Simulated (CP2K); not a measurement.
# Si2H3SF3 ((F)3Si-S-SiH3) at MNDOD

Aim: the vertical electron affinity of Si2H3SF3 ((F)3Si-S-SiH3) at MNDOD, from 2 runs. 

The calculation is run with CP2K 2026.2.

3 further runs of the same task are left out: 2 that didn't finish, 1 set aside as unsound or not needed.

### Step 1. The structure to begin with

The species is Si2H3SF3 (9 atoms), meant as a singlet with charge 0. Geometry: relaxed at GFN2-xTB.

Bond lengths: Si1–F2 1.586 Å, Si1–F3 1.586 Å, Si1–F4 1.577 Å, Si1–S5 2.086 Å, S5–Si6 2.180 Å, Si6–H7 1.458 Å, Si6–H8 1.452 Å, Si6–H9 1.456 Å. Some angles: F2–Si1–F3 102.7°, F2–Si1–F4 105.8°, F2–Si1–S5 114.4°, F3–Si1–F4 105.9°, F3–Si1–S5 114.6°, F4–Si1–S5 112.5°, Si1–S5–Si6 100.5°, S5–Si6–H7 107.7°, S5–Si6–H8 100.8°, S5–Si6–H9 107.6°.

### Step 2. The energy at MNDOD

molecule.xyz

```xyz
9

Si     0.993670    -1.073660     0.594400
F      0.951780    -0.181390     1.905220
F      2.245150    -0.489770    -0.185460
F      1.417290    -2.516130     1.071520
S     -0.782920    -1.085540    -0.498760
Si    -1.145370     1.056050    -0.688020
H     -0.003400     1.639870    -1.380880
H     -2.366800     1.056430    -1.473110
H     -1.309390     1.594130     0.655090
```

gas.inp

```
&GLOBAL
  PROJECT gas
  RUN_TYPE ENERGY
  PRINT_LEVEL MEDIUM
&END GLOBAL

&FORCE_EVAL
  METHOD Quickstep
  &DFT
    # Quickstep
    &QS
      METHOD MNDOD
      EPS_DEFAULT 1.0E-10
      &SE
        &COULOMB
          CUTOFF [angstrom] 50
          RC_RANGE [angstrom] 0
        &END COULOMB
        &EXCHANGE
          CUTOFF [angstrom] 50
          RC_RANGE [angstrom] 0
        &END EXCHANGE
      &END SE
    &END QS
    &POISSON
      PERIODIC NONE
      POISSON_SOLVER ANALYTIC
    &END POISSON
    # SCF settings
    &SCF
      SCF_GUESS ATOMIC
      EPS_SCF 1.0E-06
      MAX_SCF 80
      ADDED_MOS 8
      &DIAGONALIZATION
        ALGORITHM STANDARD
      &END DIAGONALIZATION
      &MIXING
        METHOD DIRECT_P_MIXING
        ALPHA 0.4
      &END MIXING
    &END SCF
    &PRINT
      &MOMENTS
        PERIODIC F
        REFERENCE COM
        MAX_MOMENT 1
      &END MOMENTS
      &MO ON
        ENERGIES T
        OCCUPATION_NUMBERS T
        NDIGITS 6
        &EACH
          QS_SCF 0
        &END EACH
        ADD_LAST NUMERIC
      &END MO
      &HIRSHFELD OFF
      &END HIRSHFELD
    &END PRINT
  &END DFT
  &SUBSYS
    # box in angstrom
    &CELL
      ABC 16.6 16.2 15.4
      PERIODIC NONE
    &END CELL
    &TOPOLOGY
      COORD_FILE_NAME molecule.xyz
      COORD_FILE_FORMAT XYZ
      &CENTER_COORDINATES
      &END CENTER_COORDINATES
    &END TOPOLOGY
  &END SUBSYS
&END FORCE_EVAL
```

On the command line:

```bash
$ OMP_NUM_THREADS=1 cp2k.psmp gas.inp > gas.out
```

Log, shortened:

```text
CP2K| version string:                                       CP2K version 2026.2
[...]
 GLOBAL| Method name                                                        CP2K
[...]
 GLOBAL| Run type                                                         ENERGY
[...]
                             - Atoms:                                          9
[...]
                             - Spherical basis functions:                     42
[...]
 Number of electrons:                                                         38
[...]
     1 P_Mix/Diag. 0.40E+00    0.0     0.73805880       -61.1739536741 -6.12E+01
[...]
    16 DIIS/Diag.  0.11E-06    0.0     0.00000047       -67.9493294884 -1.34E-11
  *** SCF run converged in    16 steps ***
  Core-core repulsion energy [eV]:                           3135.05532252692410
  Core Hamiltonian energy [eV]:                             -3109.48093350696172
  Two-electron integral energy [eV]:                        -3749.13935304869119
  Electronic energy [eV]:                                   -4984.05061003130686
  Total energy [eV]:                                        -1848.99528750438344
  Atomic reference energy [eV]:                              1836.58788614834316
  Heat of formation [kcal/mol]:                              -286.12149510988712
[...]
 SE_DIPOLE| Moment [Debye]          1.05697121      -1.73095029       0.60351107
 SE_DIPOLE| Derivative [a.u.]       0.00000000       0.00000000       0.00000000
 ENERGY| Total FORCE_EVAL ( QS ) energy [hartree]            -67.949329488396728
[...]
```

Run time: 0.47 s. Hardware: 1 thread of Arm Neoverse N1, shared host; peak memory 0.14 GiB.

### Step 3. The doublet anion, same level

molecule.xyz is that of step 2.

calc.inp

```
&GLOBAL
 PROJECT_NAME calc
 RUN_TYPE ENERGY
 PRINT_LEVEL MEDIUM
&END
&FORCE_EVAL
 METHOD QS
 &DFT
  CHARGE -1
  MULTIPLICITY 2
  UNRESTRICTED_KOHN_SHAM T
  &QS
   METHOD MNDOD
   EPS_DEFAULT 1.0E-10
   &SE
    &COULOMB
     CUTOFF [angstrom] 50
     RC_RANGE [angstrom] 0
    &END
    &EXCHANGE
     CUTOFF [angstrom] 50
     RC_RANGE [angstrom] 0
    &END
   &END
  &END
  &POISSON
   PERIODIC NONE
   POISSON_SOLVER ANALYTIC
  &END
  &SCF
   SCF_GUESS ATOMIC
   EPS_SCF 1.0E-06
   MAX_SCF 40
   &OT
    MINIMIZER CG
    PRECONDITIONER FULL_SINGLE_INVERSE
   &END
   &OUTER_SCF
    EPS_SCF 1.0E-06
    MAX_SCF 10
   &END
  &END
  &PRINT
   &MOMENTS
    PERIODIC F
    REFERENCE COM
    MAX_MOMENT 1
   &END
   &MO_CUBES
    NLUMO 3
    NHOMO -1
    WRITE_CUBE F
   &END
   &HIRSHFELD OFF
   &END
  &END
 &END
 &SUBSYS
  &CELL
   ABC 16.6 16.2 15.4
   PERIODIC NONE
  &END
  &TOPOLOGY
   COORD_FILE_NAME molecule.xyz
   COORD_FILE_FORMAT XYZ
   &CENTER_COORDINATES
   &END
  &END
 &END
&END
```

On the command line:

```bash
$ OMP_NUM_THREADS=1 cp2k.psmp calc.inp > calc.out
```

Log, shortened:

```text
CP2K| version string:                                       CP2K version 2026.2
[...]
 GLOBAL| Method name                                                        CP2K
[...]
 GLOBAL| Run type                                                         ENERGY
[...]
                             - Atoms:                                          9
[...]
                             - Spherical basis functions:                     42
[...]
 Number of electrons:                                                         20
[...]
     1 OT CG       0.80E-01    0.0     0.11590387       -62.8566831244 -6.29E+01
[...]
     2 OT CG       0.15E+00    0.0     0.00000074       -67.9699211975 -2.55E-10
  *** SCF run converged in     2 steps ***
  Core-core repulsion energy [eV]:                           3135.05532252692410
  Core Hamiltonian energy [eV]:                             -3147.66948467816428
  Two-electron integral energy [eV]:                        -3673.88290850632029
  Electronic energy [eV]:                                   -4984.61093893132420
  Total energy [eV]:                                        -1849.55561640440033
  Atomic reference energy [eV]:                              1836.58788614834316
  Heat of formation [kcal/mol]:                              -299.04298753409176
[...]
 SE_DIPOLE| Moment [Debye]         -0.39957395      -2.20057120      -0.32109713
 SE_DIPOLE| Derivative [a.u.]       0.00000000       0.00000000       0.00000000
 *** WARNING in qs_scf_post_se.F:140 :: Printing of MO cube files not ***
 *** implemented for Semi-Empirical method.                           ***
 ENERGY| Total FORCE_EVAL ( QS ) energy [hartree]            -67.969921197475941
[...]
```

Wall time 3 s (1 thread of Arm Neoverse N1, shared host); peak memory 0.14 GiB.

### Step 4. Summary of results

At MNDOD:

| quantity | value |
| --- | --- |
| singlet Si2H3SF3: total energy | -67.94933 Eh |
| singlet Si2H3SF3: dipole moment | 2.12 D |
| singlet Si2H3SF3: HOMO energy | -11.69 eV |
| singlet Si2H3SF3: LUMO energy | -0.18 eV |
| singlet Si2H3SF3: HOMO–LUMO gap | 11.51 eV |
| singlet Si2H3SF3: heat of formation | -286.1 kcal/mol |
| doublet anion: total energy | -67.96992 Eh |
| doublet anion: heat of formation | -299.0 kcal/mol |
| vertical electron affinity (to the doublet anion) | 0.560 eV |

**Reading.** At fixed nuclei the extra electron is bound by 0.56 eV (12.9 kcal/mol). A minimal valence basis can't be trusted even for the sign of an electron affinity.
